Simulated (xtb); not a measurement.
# doublet [C2H11AsSi2]+ at 3 levels

We compute a comparison of 3 runs (GFN2-xTB, GFN0-xTB, GFN1-xTB) of doublet [C2H11AsSi2]+. 

The calculation is run with xtb 6.7.1.

6 further runs of the same task are left out: 6 set aside as unsound or not needed.

### 1 The molecule

[C2H11AsSi2]+ has 16 atoms, charge +1, and is taken as a doublet. As SMILES of the parent species, `C[SiH2][AsH][SiH2]C`. Geometry: a GFN2-xTB relaxation, a rough one for these elements and not checked as a minimum. This is one conformer, not always the lowest. That shape belongs to the parent species and isn't relaxed for this state.

Bond lengths: C1–Si2 1.903 Å, Si2–As3 2.331 Å, As3–Si4 2.331 Å, Si4–C5 1.903 Å, C1–H6 1.087 Å, C1–H7 1.085 Å, C1–H8 1.087 Å, Si2–H9 1.474 Å, Si2–H10 1.476 Å, As3–H11 1.504 Å, Si4–H12 1.475 Å, Si4–H13 1.475 Å, C5–H14 1.088 Å, C5–H15 1.087 Å, C5–H16 1.085 Å. Some angles: C1–Si2–As3 107.3°, Si2–As3–Si4 98.4°, As3–Si4–C5 108.7°, C1–Si2–H9 107.8°, C1–Si2–H10 108.0°, As3–Si2–H9 111.0°, As3–Si2–H10 116.1°, Si2–C1–H6 111.2°, Si2–C1–H7 111.9°, Si2–C1–H8 110.6°.

### 2 Energy and gradient at GFN2-xTB (run 1)

Input file .CHRG:

```
1
```

Input file .UHF:

```
1
```

Input file input.xyz:

```xyz
16

C      0.34622000     2.01539000    -1.31965000
Si     1.54410000     0.94458000    -0.29900000
As     1.09212000    -1.28369000    -0.81267000
Si    -0.35113000    -1.75457000     0.95576000
C     -2.00641000    -0.86884000     0.64500000
H     -0.68895000     1.75716000    -1.10934000
H      0.47038000     3.07335000    -1.11163000
H      0.51047000     1.86547000    -2.38414000
H      2.91823000     1.30755000    -0.68981000
H      1.40185000     1.32640000     1.12014000
H      2.28679000    -1.77750000    -0.04388000
H     -0.61563000    -3.20383000     1.02802000
H      0.13316000    -1.34915000     2.28869000
H     -2.39016000    -1.10075000    -0.34611000
H     -1.88996000     0.20987000     0.71105000
H     -2.76106000    -1.16145000     1.36758000
```

Command:

```bash
xtb input.xyz --grad > input.out
```

What it wrote:

```text
* xtb version 6.7.1
[...]
          :  # basis functions                  49          :
[...]
          :  # electrons                        31          :
[...]
          :  Hamiltonian                  GFN2-xTB          :
[...]
          :  net charge                          1          :
          :  unpaired electrons                  1          :
[...]
   *** convergence criteria satisfied after 15 iterations ***
[...]
         ::                     SUMMARY                     ::
         :::::::::::::::::::::::::::::::::::::::::::::::::::::
         :: total energy             -15.259014830140 Eh    ::
         :: gradient norm              0.056706223103 Eh/a0 ::
         :: HOMO-LUMO gap              4.658612293500 eV    ::
         ::.................................................::
         :: SCC energy               -15.434554409995 Eh    ::
         :: -> isotropic ES            0.103942772608 Eh    ::
         :: -> anisotropic ES         -0.005040217296 Eh    ::
         :: -> anisotropic XC          0.004328624489 Eh    ::
         :: -> dispersion             -0.010532997039 Eh    ::
         :: repulsion energy           0.175539579855 Eh    ::
         :: add. restraining           0.000000000000 Eh    ::
         :: total charge               1.000000000166 e     ::
         :::::::::::::::::::::::::::::::::::::::::::::::::::::
[...]
        16        1.0077           -0.5467622             -14.8782 (HOMO)
        17                         -0.3755613             -10.2195 (LUMO)
[...]
          | TOTAL ENERGY              -15.259014830140 Eh   |
          | GRADIENT NORM               0.056706223103 Eh/α |
          | HOMO-LUMO GAP               4.658612293500 eV   |
           -------------------------------------------------
[...]
```

Standard error:

```text
normal termination of xtb
```

It took 0.048 s on 1 thread of Intel Xeon Platinum 8488C (Sapphire Rapids), shared host.

### 3 Energy and gradient at GFN0-xTB (run 2)

Input file mol.xyz:

```xyz
16
C2H11AsSi2
C      0.34622     2.01539    -1.31965
Si     1.54410     0.94458    -0.29900
As     1.09212    -1.28369    -0.81267
Si    -0.35113    -1.75457     0.95576
C     -2.00641    -0.86884     0.64500
H     -0.68895     1.75716    -1.10934
H      0.47038     3.07335    -1.11163
H      0.51047     1.86547    -2.38414
H      2.91823     1.30755    -0.68981
H      1.40185     1.32640     1.12014
H      2.28679    -1.77750    -0.04388
H     -0.61563    -3.20383     1.02802
H      0.13316    -1.34915     2.28869
H     -2.39016    -1.10075    -0.34611
H     -1.88996     0.20987     0.71105
H     -2.76106    -1.16145     1.36758
```

Command:

```bash
xtb --chrg 1 --uhf 1 --gfn 0 --grad -- mol.xyz > xtb.out
```

What it wrote:

```text
* xtb version 6.7.1
[...]
          :  # basis functions                  60          :
[...]
          :  # electrons                        31          :
[...]
 Zeroth order Hamiltonian       ...        0 min,  0.001 sec (  9.113%)
[...]
         ::                     SUMMARY                     ::
         :::::::::::::::::::::::::::::::::::::::::::::::::::::
         :: total energy             -14.768930290945 Eh    ::
         :: gradient norm              0.042383029925 Eh/a0 ::
         :: HOMO-LUMO gap              3.883900904641 eV    ::
         ::.................................................::
         :: H0 energy                -16.200431489318 Eh    ::
         :: repulsion energy           0.201159432936 Eh    ::
         :: electrostat energy         1.234868397840 Eh    ::
         :: -> Gsolv                   0.000000000000 Eh    ::
         ::    -> Gsasa                0.000000000000 Eh    ::
         ::    -> Gshift               0.000000000000 Eh    ::
         :: dispersion energy         -0.004526632403 Eh    ::
         :: short-range corr.          0.000000000000 Eh    ::
         :: add. restraining           0.000000000000 Eh    ::
         :: total charge               1.000000000000 e     ::
         :::::::::::::::::::::::::::::::::::::::::::::::::::::
[...]
        16        1.0083           -0.3972670             -10.8102 (HOMO)
        17                         -0.2545363              -6.9263 (LUMO)
[...]
          | TOTAL ENERGY              -14.768930290945 Eh   |
          | GRADIENT NORM               0.042383029925 Eh/α |
          | HOMO-LUMO GAP               3.883900904641 eV   |
           -------------------------------------------------
[...]
```

Standard error:

```text
normal termination of xtb
```

Wall time 0.043 s (1 thread of Intel Xeon Platinum 8488C (Sapphire Rapids), shared host).

### 4 Energy and gradient at GFN1-xTB (run 3)

Input file in.coord:

```
$coord angs
     0.3462200     2.0153900    -1.3196500  C
     1.5441000     0.9445800    -0.2990000  Si
     1.0921200    -1.2836900    -0.8126700  As
    -0.3511300    -1.7545700     0.9557600  Si
    -2.0064100    -0.8688400     0.6450000  C
    -0.6889500     1.7571600    -1.1093400  H
     0.4703800     3.0733500    -1.1116300  H
     0.5104700     1.8654700    -2.3841400  H
     2.9182300     1.3075500    -0.6898100  H
     1.4018500     1.3264000     1.1201400  H
     2.2867900    -1.7775000    -0.0438800  H
    -0.6156300    -3.2038300     1.0280200  H
     0.1331600    -1.3491500     2.2886900  H
    -2.3901600    -1.1007500    -0.3461100  H
    -1.8899600     0.2098700     0.7110500  H
    -2.7610600    -1.1614500     1.3675800  H
$end
```

Command:

```bash
xtb in.coord --grad --gfn 1 -c 1 --uhf 1 --json > run.log 2> xtb.err
```

What it wrote:

```text
* xtb version 6.7.1
[...]
          :  # basis functions                  60          :
[...]
          :  # electrons                        31          :
[...]
          :  Hamiltonian                  GFN1-xTB          :
[...]
          :  net charge                          1          :
          :  unpaired electrons                  1          :
[...]
   *** convergence criteria satisfied after 16 iterations ***
[...]
         ::                     SUMMARY                     ::
         :::::::::::::::::::::::::::::::::::::::::::::::::::::
         :: total energy             -15.760296550315 Eh    ::
         :: gradient norm              0.043645335463 Eh/a0 ::
         :: HOMO-LUMO gap              4.866743715193 eV    ::
         ::.................................................::
         :: SCC energy               -15.927609393642 Eh    ::
         :: -> electrostatic           0.087299373263 Eh    ::
         :: repulsion energy           0.174550122311 Eh    ::
         :: dispersion energy         -0.007237278984 Eh    ::
         :: halogen bond corr.         0.000000000000 Eh    ::
         :: add. restraining           0.000000000000 Eh    ::
         :: total charge               1.000000000000 e     ::
         :::::::::::::::::::::::::::::::::::::::::::::::::::::
[...]
        16        1.0071           -0.5857544             -15.9392 (HOMO)
        17                         -0.4069049             -11.0724 (LUMO)
[...]
          | TOTAL ENERGY              -15.760296550315 Eh   |
          | GRADIENT NORM               0.043645335463 Eh/α |
          | HOMO-LUMO GAP               4.866743715193 eV   |
           -------------------------------------------------
[...]
```

Standard error:

```text
normal termination of xtb
```

It took 0.076 s on 1 thread of Intel Xeon Platinum 8488C (Sapphire Rapids), shared host.

### 5 Overview of the runs

| run | level | energy (Eh) | HOMO energy (eV) | LUMO energy (eV) | dispersion energy (kJ/mol) | wall time |
| --- | --- | --- | --- | --- | --- | --- |
| 1 | GFN2-xTB | -15.259015 | -14.88 | -10.22 | -27.65 | 0.048 s |
| 2 | GFN0-xTB | -14.768930 | -10.81 | -6.93 | -11.88 | 0.043 s |
| 3 | GFN1-xTB | -15.760297 | -15.94 | -11.07 | -19.00 | 0.076 s |

### 6 What came out

| quantity | value |
| --- | --- |
| run 3: total energy | -15.76030 Eh |
| run 3: HOMO energy (partly filled) | -15.94 eV |
| run 3: LUMO energy | -11.07 eV |
| run 3: dispersion energy | -19.00 kJ/mol |
| run 3: largest force on an atom | 1.171 eV/Å |

**Reading.** Force-field and semi-empirical energies have zeros of their own, so their totals don't compare. All runs together took 0.17 s, the longest 0.076 s.
